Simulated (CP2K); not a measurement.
**C2H5FOSSi (SMILES CC(=S)O[SiH2]F) at GFN2-xTB**

What is the vertical electron affinity of C2H5FOSSi at GFN2-xTB? 

Program for the calculation: CP2K 2026.2.

2 further runs of the same task are left out: 2 that didn't finish.

## (1) The molecule

The species is C2H5FOSSi (11 atoms), meant as a singlet with charge 0. As SMILES, `CC(=S)O[SiH2]F`. The shape comes from a force field and isn't a relaxed structure. This is one conformer, not always the lowest.

Bond lengths: C1–C2 1.533 Å, C2–S3 1.697 Å, C2–O4 1.364 Å, O4–Si5 1.597 Å, Si5–F6 1.598 Å, C1–H7 1.121 Å, C1–H8 1.030 Å, C1–H9 1.077 Å, Si5–H10 1.470 Å, Si5–H11 1.519 Å. Some angles: C1–C2–S3 124.6°, C1–C2–O4 117.2°, S3–C2–O4 118.2°, C2–O4–Si5 131.1°, O4–Si5–F6 106.6°, C2–C1–H7 107.4°, C2–C1–H8 112.0°, C2–C1–H9 107.1°, O4–Si5–H10 111.8°, O4–Si5–H11 109.5°.

## (2) Energy and gradient at GFN2-xTB

run.py reads:

```python
import numpy as np
from ase import Atoms
from ase.calculators.cp2k import CP2K

atoms = Atoms(['C', 'C', 'S', 'O', 'Si', 'F', 'H', 'H', 'H', 'H', 'H'],
              positions=[(-0.247200, -0.063200, -1.435600),
                         (-0.989600, 0.615400, -0.278700),
                         (-2.404600, 1.536200, -0.451000),
                         (-0.445500, 0.496300, 0.966200),
                         (0.793000, -0.363700, 1.493200),
                         (2.058900, 0.077000, 0.623500),
                         (-0.813100, 0.163400, -2.376600),
                         (-0.195700, -1.084300, -1.314200),
                         (0.711700, 0.418300, -1.522700),
                         (0.551100, -1.807800, 1.359900),
                         (1.046400, -0.044500, 2.956600)])
atoms.set_cell([12.5, 11.3, 13.3])
atoms.center()
cp2k_input = """
&FORCE_EVAL
  METHOD QUICKSTEP
  &DFT
    # Quickstep
    &QS
      METHOD XTB
      EPS_DEFAULT 1.0E-10
      &XTB
        GFN_TYPE TBLITE
        &TBLITE
          METHOD GFN2
        &END TBLITE
        CHECK_ATOMIC_CHARGES F
      &END XTB
    &END QS
    # isolated system
    &POISSON
      PERIODIC NONE
      POISSON_SOLVER ANALYTIC
    &END POISSON
    # SCF settings
    &SCF
      SCF_GUESS ATOMIC
      EPS_SCF 1.0E-07
      MAX_SCF 150
      ADDED_MOS 8
      &DIAGONALIZATION
        ALGORITHM STANDARD
      &END DIAGONALIZATION
      &MIXING
        METHOD DIRECT_P_MIXING
        ALPHA 0.4
      &END MIXING
      &SMEAR ON
        METHOD FERMI_DIRAC
        ELECTRONIC_TEMPERATURE [K] 300
      &END SMEAR
    &END SCF
    # extra output
    &PRINT
      &MOMENTS
        PERIODIC F
        REFERENCE COM
        MAX_MOMENT 1
      &END MOMENTS
      &MO ON
        ENERGIES T
        OCCUPATION_NUMBERS T
        NDIGITS 6
        &EACH
          QS_SCF 0
        &END EACH
        ADD_LAST NUMERIC
      &END MO
      &HIRSHFELD OFF
      &END HIRSHFELD
    &END PRINT
  &END DFT
  # atoms, cell and kinds
  &SUBSYS
  &END SUBSYS
&END FORCE_EVAL
"""
calc = CP2K(command="cp2k.psmp -s", label="job", inp=cp2k_input, basis_set=None, basis_set_file=None, potential_file=None, pseudo_potential=None, xc=None, cutoff=None, max_scf=None, charge=None, uks=False,
            force_eval_method=None, print_level="LOW", poisson_solver=None, stress_tensor=False)
atoms.calc = calc
print("E / eV:", round(atoms.get_potential_energy(), 6))
forces = atoms.get_forces()
print(np.array2string(forces, precision=5, suppress_small=True))
print("largest force / (eV/A): %.4f" % np.linalg.norm(forces, axis=1).max())
```

The run is started by

```console
OMP_NUM_THREADS=1 python run.py
```

What it wrote:

```text
E / eV: -563.317577
[[-1.95649  3.11076 -0.38126]
 [-1.05376  0.75864  0.1265 ]
 [ 2.25647 -1.49837  0.21963]
 [-1.20561  0.50156 -1.60824]
 [ 0.74383 -0.87434  1.92861]
 [ 0.19419 -0.06258 -0.05782]
 [ 0.39684 -0.21133  0.75734]
 [ 0.29643 -2.02238  0.43039]
 [ 0.4649  -0.09706  0.05179]
 [ 0.13833  0.3268  -0.23444]
 [-0.27514  0.06828 -1.2325 ]]
largest force / (eV/A): 3.6946
```

job.out, shortened:

```text
CP2K| version string:                                       CP2K version 2026.2
[...]
 GLOBAL| Method name                                                        CP2K
[...]
 GLOBAL| Run type                                                   ENERGY_FORCE
[...]
 *** WARNING in qs_kind_types.F:2330 :: Information provided in the input ***
 *** file regarding BASIS for KIND <C> will be ignored!                   ***
 *** WARNING in qs_kind_types.F:2330 :: Information provided in the input ***
 *** file regarding BASIS for KIND <S> will be ignored!                   ***
 *** WARNING in qs_kind_types.F:2330 :: Information provided in the input ***
 *** file regarding BASIS for KIND <O> will be ignored!                   ***
 *** WARNING in qs_kind_types.F:2330 :: Information provided in the input ***
 *** file regarding BASIS for KIND <Si> will be ignored!                  ***
[...]
 *** WARNING in qs_kind_types.F:2330 :: Information provided in the input ***
[... 85 lines left out ...]
  *** SCF run converged in    23 steps ***
[...]
 ENERGY| Total FORCE_EVAL ( QS ) energy [hartree]            -20.701540935831392
[...]
```

It took 1.9 s on 1 thread of Intel Xeon Platinum 8375C at 2.90GHz (Ice Lake), shared host; peak memory 0.19 GiB.

## (3) The doublet anion

calc.py reads:

```python
import numpy as np
from ase import Atoms
from ase.calculators.cp2k import CP2K

atoms = Atoms(['C', 'C', 'S', 'O', 'Si', 'F', 'H', 'H', 'H', 'H', 'H'],
              positions=[(-0.247200, -0.063200, -1.435600),
                         (-0.989600, 0.615400, -0.278700),
                         (-2.404600, 1.536200, -0.451000),
                         (-0.445500, 0.496300, 0.966200),
                         (0.793000, -0.363700, 1.493200),
                         (2.058900, 0.077000, 0.623500),
                         (-0.813100, 0.163400, -2.376600),
                         (-0.195700, -1.084300, -1.314200),
                         (0.711700, 0.418300, -1.522700),
                         (0.551100, -1.807800, 1.359900),
                         (1.046400, -0.044500, 2.956600)])
atoms.set_cell([12.5, 11.3, 13.3])
atoms.center()
template = """
&FORCE_EVAL
   METHOD QUICKSTEP
   &DFT
      CHARGE -1
      MULTIPLICITY 2
      LSD T
      &QS
         METHOD XTB
         EPS_DEFAULT 1.0E-10
         &XTB
            GFN_TYPE TBLITE
            &TBLITE
               METHOD GFN2
            &END TBLITE
            CHECK_ATOMIC_CHARGES F
         &END XTB
      &END QS
      &POISSON
         PERIODIC NONE
         POISSON_SOLVER ANALYTIC
      &END POISSON
      &SCF
         SCF_GUESS ATOMIC
         EPS_SCF 1.0E-07
         MAX_SCF 150
         ADDED_MOS 2
         &DIAGONALIZATION
            ALGORITHM STANDARD
         &END DIAGONALIZATION
         &MIXING
            METHOD DIRECT_P_MIXING
            ALPHA 0.4
         &END MIXING
         &SMEAR ON
            METHOD FERMI_DIRAC
            ELECTRONIC_TEMPERATURE [K] 300
         &END SMEAR
      &END SCF
      &PRINT
         &MOMENTS
            PERIODIC F
            REFERENCE COM
            MAX_MOMENT 1
         &END MOMENTS
         &MO ON
            ENERGIES T
            OCCUPATION_NUMBERS T
            NDIGITS 6
            &EACH
               QS_SCF 0
            &END EACH
            ADD_LAST NUMERIC
         &END MO
         &HIRSHFELD OFF
         &END HIRSHFELD
      &END PRINT
   &END DFT
   &SUBSYS
   &END SUBSYS
&END FORCE_EVAL
"""
calculator = CP2K(command="cp2k.psmp -s", label="molecule", inp=template, basis_set=None, basis_set_file=None, potential_file=None, pseudo_potential=None, xc=None, cutoff=None, max_scf=None, charge=None, uks=False,
            force_eval_method=None, print_level="LOW", poisson_solver=None, stress_tensor=False)
atoms.calc = calculator
e = atoms.get_potential_energy()
f = atoms.get_forces()
print(f"energy = {e:.6f} eV")
print("forces (eV/angstrom):")
for s, v in zip(atoms.get_chemical_symbols(), f):
    print(f"{s:2s} {v[0]:10.5f} {v[1]:10.5f} {v[2]:10.5f}")
```

The run is started by

```console
OMP_NUM_THREADS=1 python calc.py
```

What it wrote:

```text
energy = -568.608353 eV
forces (eV/angstrom):
C    -1.71729    3.05455   -0.46569
C    -0.62768   -0.01990   -1.30192
S     0.28620   -0.25134   -0.04408
O     0.89744   -0.37977    0.99925
Si   -1.42302    0.26127    1.28382
F     0.96779   -0.15453   -0.23878
H     0.37688   -0.20019    0.72930
H     0.33499   -2.17386    0.35010
H     0.63840   -0.13345   -0.11241
H     0.41930    0.00798   -0.14662
H    -0.15302   -0.01075   -1.05298
```

molecule.out, shortened:

```text
CP2K| version string:                                       CP2K version 2026.2
[...]
 GLOBAL| Method name                                                        CP2K
[...]
 GLOBAL| Run type                                                   ENERGY_FORCE
[...]
 *** WARNING in qs_kind_types.F:2330 :: Information provided in the input ***
 *** file regarding BASIS for KIND <C> will be ignored!                   ***
 *** WARNING in qs_kind_types.F:2330 :: Information provided in the input ***
 *** file regarding BASIS for KIND <S> will be ignored!                   ***
 *** WARNING in qs_kind_types.F:2330 :: Information provided in the input ***
 *** file regarding BASIS for KIND <O> will be ignored!                   ***
 *** WARNING in qs_kind_types.F:2330 :: Information provided in the input ***
 *** file regarding BASIS for KIND <Si> will be ignored!                  ***
[...]
 *** WARNING in qs_kind_types.F:2330 :: Information provided in the input ***
[... 94 lines left out ...]
  *** SCF run converged in    24 steps ***
[...]
 ENERGY| Total FORCE_EVAL ( QS ) energy [hartree]            -20.895973380163372
[...]
```

It took 2 s on 1 thread of Intel Xeon Platinum 8375C at 2.90GHz (Ice Lake), shared host; peak memory 0.19 GiB.

## (4) Outcome

At GFN2-xTB:

| quantity | value |
| --- | --- |
| singlet C2H5FOSSi: total energy | -20.70154 Eh |
| singlet C2H5FOSSi: dipole moment (from atomic charges alone) | 3.38 D |
| singlet C2H5FOSSi: HOMO energy | -9.98 eV |
| singlet C2H5FOSSi: LUMO energy | -8.39 eV |
| singlet C2H5FOSSi: HOMO–LUMO gap | 1.59 eV |
| doublet anion: total energy | -20.89597 Eh |
| doublet anion: HOMO energy (highest over α and β) | -2.22 eV |
| doublet anion: LUMO energy (lowest over α and β) | -1.76 eV |
| vertical electron affinity (to the doublet anion) | 5.291 eV |

**Reading.** At fixed nuclei the extra electron is bound by 5.29 eV (510 kJ/mol). A minimal valence basis can't be trusted even for the sign of an electron affinity. No empirical shift is applied, and without it xTB methods put this difference several eV too high. The dipole (singlet C2H5FOSSi) comes from point charges on the atoms alone, without atomic dipoles, so it is partial.
